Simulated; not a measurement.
Born–Oppenheimer molecular dynamics of a periodic cell of 15 atoms, Tl3Ga4Te8 (host TlGaTe2, host structure I4/mcm, one Tl atom removed), cell charge -1. It goes on from the last frame of an earlier run, with new velocities.

The calculation used DFT PBE, scalar-relativistic, plane waves, PAW. Settings: accuracy low, cutoff 420 eV, k mesh 1x1x1, fermi-dirac smearing 0.05 eV, no spin polarisation.

| Quantity | Value |
| --- | --- |
| ensemble | NVT, Nosé–Hoover chain |
| time step | 3 fs |
| steps asked | 400 |
| set temperature | 650 K |
| thermostat | time constant 100 fs, chain length 1 |
| seed | 122792 |

Frames 30 fs apart, positions in Å, forces in eV/Å.

Velocities at 90.0 fs (Å/ps):

```
Tl 0.28 2.44 1.02
Tl -2.04 -0.17 0.70
Ga -1.91 1.27 -1.99
Ga 6.62 -2.86 6.11
Te 3.29 -0.07 1.94
Te -0.87 0.73 -1.03
Te 1.00 2.61 -0.71
Te -2.62 -4.85 0.39
Tl 0.40 -0.54 0.81
Ga 1.67 0.26 -1.97
Ga -1.77 0.92 2.23
Te -0.10 -0.06 -4.00
Te -0.91 -0.99 -0.05
Te -0.27 3.43 -1.32
Te 0.14 -3.33 -1.67
```

```xyz
15
Lattice="8.5976 0.0000 0.0000 0.0000 8.5976 0.0000 0.0000 0.0000 7.0023" Properties=species:S:1:pos:R:3:forces:R:3 time_fs=90.0 energy_less_start_eV=-0.060 T=673
Tl -0.062 0.135 1.752 0.05 0.03 -0.03
Tl -0.018 -0.458 5.160 0.19 0.09 0.04
Ga -0.081 4.112 1.864 -0.09 0.35 -0.61
Ga 4.227 0.266 1.839 0.14 0.29 -0.91
Te 1.462 5.681 0.208 -0.33 -0.20 -0.19
Te 2.811 1.382 -0.189 0.11 -0.29 0.29
Te 3.095 7.009 3.171 -0.27 -0.01 0.91
Te 1.427 2.746 3.488 0.03 0.21 0.15
Tl 4.400 4.682 5.291 -0.21 -0.13 0.28
Ga 4.579 -0.067 5.259 -0.60 0.07 -0.13
Ga 0.087 4.352 5.177 -0.16 -0.37 0.89
Te 5.612 1.714 3.546 0.21 -0.31 0.08
Te 6.964 5.569 3.556 0.51 0.13 -0.50
Te 7.048 2.944 -0.022 0.44 -0.17 -0.13
Te 5.819 7.212 0.253 -0.04 0.30 -0.13
15
Lattice="8.5976 0.0000 0.0000 0.0000 8.5976 0.0000 0.0000 0.0000 7.0023" Properties=species:S:1:pos:R:3:forces:R:3 time_fs=120.0 energy_less_start_eV=0.347 T=453
Tl -0.051 0.208 1.781 0.14 -0.03 -0.17
Tl -0.074 -0.461 5.183 0.30 0.10 0.09
Ga -0.128 4.167 1.786 0.55 0.09 0.30
Ga 4.417 0.199 1.925 -0.68 -0.06 -2.30
Te 1.548 5.671 0.258 -0.47 -0.25 -0.33
Te 2.797 1.389 -0.206 0.62 -0.54 0.44
Te 3.111 7.077 3.185 -0.56 -0.50 1.06
Te 1.343 2.617 3.503 -0.40 0.94 0.04
Tl 4.407 4.664 5.321 -0.28 -0.08 0.15
Ga 4.586 -0.055 5.201 -0.77 0.07 0.23
Ga 0.036 4.355 5.284 0.41 -0.29 -0.01
Te 5.625 1.712 3.440 0.88 0.47 0.96
Te 6.955 5.546 3.538 0.57 0.25 -0.42
Te 7.047 3.036 -0.066 -0.26 -0.74 0.03
Te 5.822 7.126 0.199 -0.06 0.58 -0.07
15
Lattice="8.5976 0.0000 0.0000 0.0000 8.5976 0.0000 0.0000 0.0000 7.0023" Properties=species:S:1:pos:R:3:forces:R:3 time_fs=150.0 energy_less_start_eV=0.232 T=541
Tl -0.035 0.281 1.804 0.07 -0.14 -0.26
Tl -0.119 -0.460 5.209 0.29 0.07 0.07
Ga -0.114 4.231 1.736 0.43 -0.27 0.60
Ga 4.531 0.131 1.755 -0.90 0.12 -0.79
Te 1.603 5.644 0.285 -0.34 -0.18 -0.43
Te 2.822 1.362 -0.194 0.56 -0.37 0.37
Te 3.092 7.118 3.267 -0.20 -0.05 0.41
Te 1.234 2.548 3.523 -0.09 1.16 0.11
Tl 4.402 4.641 5.357 -0.24 -0.07 -0.08
Ga 4.503 -0.032 5.165 -0.40 0.12 0.02
Ga 0.035 4.325 5.391 0.68 0.10 -0.94
Te 5.690 1.730 3.389 0.18 -0.31 0.56
Te 6.984 5.539 3.492 0.53 0.44 -0.02
Te 7.030 3.079 -0.105 -0.59 -1.08 0.60
Te 5.821 7.077 0.139 0.03 0.46 -0.23
15
Lattice="8.5976 0.0000 0.0000 0.0000 8.5976 0.0000 0.0000 0.0000 7.0023" Properties=species:S:1:pos:R:3:forces:R:3 time_fs=180.0 energy_less_start_eV=0.301 T=552
Tl -0.017 0.351 1.816 -0.16 -0.32 -0.37
Tl -0.153 -0.456 5.239 0.22 0.05 0.01
Ga -0.050 4.264 1.754 -0.13 -0.58 0.19
Ga 4.538 0.079 1.485 -0.61 0.61 1.49
Te 1.637 5.605 0.285 -0.12 -0.05 -0.47
Te 2.883 1.311 -0.157 -0.23 0.30 0.14
Te 3.057 7.154 3.379 -0.14 0.04 -0.48
Te 1.118 2.554 3.551 0.68 0.90 0.18
Tl 4.387 4.615 5.391 -0.12 -0.09 -0.25
Ga 4.371 0.006 5.128 0.46 0.13 -0.30
Ga 0.107 4.301 5.399 -0.09 0.04 -0.59
Te 5.770 1.728 3.375 -0.62 -1.14 -0.05
Te 7.051 5.562 3.443 0.35 0.66 0.38
Te 6.979 3.055 -0.108 0.26 -0.49 0.65
Te 5.824 7.054 0.058 0.26 -0.05 -0.54
15
Lattice="8.5976 0.0000 0.0000 0.0000 8.5976 0.0000 0.0000 0.0000 7.0023" Properties=species:S:1:pos:R:3:forces:R:3 time_fs=210.0 energy_less_start_eV=0.606 T=440
Tl -0.004 0.410 1.812 -0.27 -0.47 -0.45
Tl -0.179 -0.449 5.272 0.21 0.10 0.00
Ga 0.005 4.232 1.795 -0.45 -0.26 -0.41
Ga 4.482 0.084 1.375 0.63 -0.37 2.26
Te 1.663 5.559 0.252 -0.16 -0.07 -0.38
Te 2.928 1.279 -0.111 -1.24 1.13 -0.49
Te 3.008 7.193 3.466 -0.41 -0.25 -1.11
Te 1.043 2.618 3.591 1.39 -0.10 -0.05
Tl 4.366 4.583 5.417 -0.03 -0.09 -0.30
Ga 4.289 0.064 5.059 1.06 0.14 -0.02
Ga 0.171 4.285 5.337 -0.95 0.38 0.42
Te 5.814 1.652 3.359 -0.78 -1.06 -0.21
Te 7.146 5.631 3.417 0.18 0.60 0.49
Te 6.942 2.995 -0.067 0.97 0.06 0.38
Te 5.840 7.033 -0.058 -0.14 0.26 -0.12
15
Lattice="8.5976 0.0000 0.0000 0.0000 8.5976 0.0000 0.0000 0.0000 7.0023" Properties=species:S:1:pos:R:3:forces:R:3 time_fs=240.0 energy_less_start_eV=0.184 T=766
Tl 0.000 0.454 1.789 -0.07 -0.50 -0.43
Tl -0.196 -0.437 5.307 0.40 0.25 0.03
Ga 0.008 4.165 1.792 -0.37 0.27 -0.43
Ga 4.477 0.053 1.522 -0.01 -0.70 0.56
Te 1.679 5.505 0.190 -0.33 0.03 -0.14
Te 2.904 1.314 -0.090 -0.26 0.40 -0.19
Te 2.930 7.220 3.485 -0.17 -0.08 -0.94
Te 1.056 2.683 3.631 1.36 -0.74 -0.22
Tl 4.341 4.545 5.431 -0.04 -0.12 -0.31
Ga 4.321 0.138 4.988 0.27 -0.36 0.79
Ga 0.126 4.316 5.316 -0.94 0.51 0.70
Te 5.812 1.501 3.329 0.00 -0.04 -0.13
Te 7.260 5.745 3.421 0.04 0.16 0.18
Te 6.966 2.932 0.004 0.78 0.24 0.04
Te 5.848 7.029 -0.192 -0.65 0.68 0.49
15
Lattice="8.5976 0.0000 0.0000 0.0000 8.5976 0.0000 0.0000 0.0000 7.0023" Properties=species:S:1:pos:R:3:forces:R:3 time_fs=270.0 energy_less_start_eV=0.224 T=862
Tl 0.001 0.479 1.745 0.26 -0.45 -0.26
Tl -0.198 -0.412 5.347 0.65 0.50 0.09
Ga -0.027 4.123 1.745 0.42 0.48 0.57
Ga 4.467 -0.072 1.748 -1.10 -0.79 -1.62
Te 1.673 5.450 0.114 -0.39 0.38 0.16
Te 2.857 1.381 -0.080 0.68 -0.35 0.28
Te 2.835 7.243 3.442 0.18 0.10 -0.18
Te 1.159 2.710 3.661 0.24 -0.08 -0.15
Tl 4.313 4.498 5.433 -0.08 -0.20 -0.38
Ga 4.387 0.171 5.010 -0.92 -0.85 1.18
Ga -0.034 4.403 5.372 -0.02 -0.32 -0.16
Te 5.813 1.338 3.289 1.21 1.26 0.34
Te 7.386 5.879 3.437 -0.21 -0.32 -0.34
Te 7.042 2.880 0.081 -0.17 0.14 -0.51
Te 5.812 7.069 -0.302 -0.74 0.51 1.00
15
Lattice="8.5976 0.0000 0.0000 0.0000 8.5976 0.0000 0.0000 0.0000 7.0023" Properties=species:S:1:pos:R:3:forces:R:3 time_fs=300.0 energy_less_start_eV=0.448 T=806
Tl 0.012 0.485 1.687 0.39 -0.41 -0.02
Tl -0.172 -0.365 5.392 0.60 0.66 0.13
Ga -0.014 4.138 1.760 0.86 0.39 0.91
Ga 4.346 -0.283 1.809 0.21 0.68 -1.70
Te 1.639 5.418 0.043 -0.35 0.60 0.30
Te 2.849 1.431 -0.052 0.68 -0.50 0.44
Te 2.740 7.270 3.386 -0.26 -0.33 0.84
Te 1.287 2.730 3.680 -0.63 0.23 -0.22
Tl 4.279 4.440 5.418 -0.09 -0.27 -0.45
Ga 4.356 0.117 5.158 -0.89 0.15 -0.43
Ga -0.207 4.461 5.416 0.72 -0.70 -0.55
Te 5.882 1.236 3.268 0.15 0.32 0.48
Te 7.504 6.000 3.432 -0.49 -0.55 -0.59
Te 7.113 2.834 0.130 -0.76 0.20 -0.67
Te 5.727 7.142 -0.349 -0.14 -0.48 1.54
15
Lattice="8.5976 0.0000 0.0000 0.0000 8.5976 0.0000 0.0000 0.0000 7.0023" Properties=species:S:1:pos:R:3:forces:R:3 time_fs=330.0 energy_less_start_eV=0.513 T=799
Tl 0.039 0.474 1.627 0.29 -0.38 0.17
Tl -0.121 -0.290 5.444 0.30 0.56 0.04
Ga 0.095 4.199 1.875 0.32 -0.05 -0.10
Ga 4.234 -0.428 1.670 0.48 1.35 -0.22
Te 1.582 5.425 -0.010 -0.15 0.59 0.30
Te 2.885 1.450 0.006 0.21 -0.17 0.52
Te 2.631 7.281 3.380 0.11 -0.09 0.80
Te 1.380 2.763 3.686 -0.73 0.03 -0.03
Tl 4.242 4.369 5.384 -0.07 -0.22 -0.41
Ga 4.213 0.071 5.263 -0.43 0.48 -1.63
Ga -0.302 4.438 5.398 0.89 -0.56 -0.49
Te 5.966 1.158 3.278 -0.73 -0.34 0.39
Te 7.593 6.088 3.390 -0.70 -0.55 -0.28
Te 7.139 2.804 0.139 -0.46 0.63 -0.10
Te 5.632 7.186 -0.297 0.67 -1.30 1.03
15
Lattice="8.5976 0.0000 0.0000 0.0000 8.5976 0.0000 0.0000 0.0000 7.0023" Properties=species:S:1:pos:R:3:forces:R:3 time_fs=360.0 energy_less_start_eV=0.540 T=782
Tl 0.079 0.448 1.573 0.07 -0.29 0.33
Tl -0.056 -0.190 5.498 -0.06 0.26 -0.19
Ga 0.245 4.260 1.979 -0.33 0.05 -1.09
Ga 4.167 -0.413 1.512 -0.28 1.06 1.81
Te 1.515 5.471 -0.043 0.18 0.43 0.22
Te 2.935 1.460 0.098 -0.25 0.36 0.06
Te 2.529 7.286 3.424 0.62 0.28 -0.08
Te 1.427 2.797 3.692 -0.41 -0.46 0.29
Tl 4.200 4.289 5.332 0.03 -0.06 -0.21
Ga 4.025 0.072 5.189 0.72 -0.15 -0.76
Ga -0.291 4.348 5.320 0.64 -0.16 -0.19
Te 6.005 1.060 3.315 -0.88 -0.20 0.21
Te 7.636 6.139 3.329 -0.74 -0.60 0.20
Te 7.134 2.814 0.139 -0.15 0.69 0.22
Te 5.578 7.146 -0.185 0.83 -1.22 -0.83
15
Lattice="8.5976 0.0000 0.0000 0.0000 8.5976 0.0000 0.0000 0.0000 7.0023" Properties=species:S:1:pos:R:3:forces:R:3 time_fs=390.0 energy_less_start_eV=0.645 T=694
Tl 0.122 0.409 1.534 -0.14 -0.17 0.48
Tl 0.005 -0.081 5.543 -0.36 -0.03 -0.42
Ga 0.354 4.325 1.960 -0.70 0.00 -0.93
Ga 4.094 -0.284 1.547 0.96 -0.41 1.25
Te 1.461 5.546 -0.062 0.53 0.29 -0.11
Te 2.969 1.494 0.188 -0.51 0.76 -0.96
Te 2.463 7.306 3.462 0.09 -0.05 -0.69
Te 1.444 2.801 3.712 -0.25 -0.66 -0.14
Tl 4.161 4.207 5.273 0.21 0.10 0.04
Ga 3.924 0.068 5.031 1.47 0.13 0.96
Ga -0.205 4.241 5.224 0.02 0.38 0.37
Te 5.986 0.951 3.364 -0.72 0.17 0.01
Te 7.630 6.148 3.281 -0.53 -0.79 0.50
Te 7.119 2.870 0.151 0.14 0.52 0.15
Te 5.572 7.031 -0.113 -0.21 -0.24 -0.51
15
Lattice="8.5976 0.0000 0.0000 0.0000 8.5976 0.0000 0.0000 0.0000 7.0023" Properties=species:S:1:pos:R:3:forces:R:3 time_fs=420.0 energy_less_start_eV=0.646 T=659
Tl 0.158 0.365 1.515 -0.20 -0.10 0.59
Tl 0.051 0.025 5.570 -0.39 -0.20 -0.55
Ga 0.378 4.383 1.837 -0.80 -0.43 0.06
Ga 4.123 -0.192 1.727 0.83 -0.71 -0.33
Te 1.443 5.640 -0.090 0.78 0.25 -0.55
Te 2.973 1.570 0.220 -0.05 0.12 -0.79
Te 2.408 7.324 3.460 0.10 0.05 -0.37
Te 1.443 2.762 3.720 -0.32 -0.48 -0.94
Tl 4.131 4.131 5.216 0.31 0.19 0.17
Ga 3.990 0.070 4.983 0.75 -0.31 1.72
Ga -0.119 4.184 5.174 -0.51 0.84 0.70
Te 5.922 0.857 3.414 0.19 0.75 -0.13
Te 7.589 6.104 3.267 -0.25 -0.87 0.56
Te 7.113 2.958 0.172 0.29 0.27 -0.03
Te 5.556 6.902 -0.079 -0.73 0.61 -0.11
```

Of the whole run (1200 fs, mean temperature of the second half 659 K): The conserved energy stayed within 0.16 meV per atom of its start (net change 0.0093 meV per atom), so the integration is sound. A run of 1.2 ps of so small a system gives no equilibrium averages. Limits of this set-up: coarse k mesh, low accuracy level, charged cell in a uniform background, uncorrected.

The run took 22 min on 1 thread of Arm Neoverse V1 (shared host), peak memory 0.61 GiB.
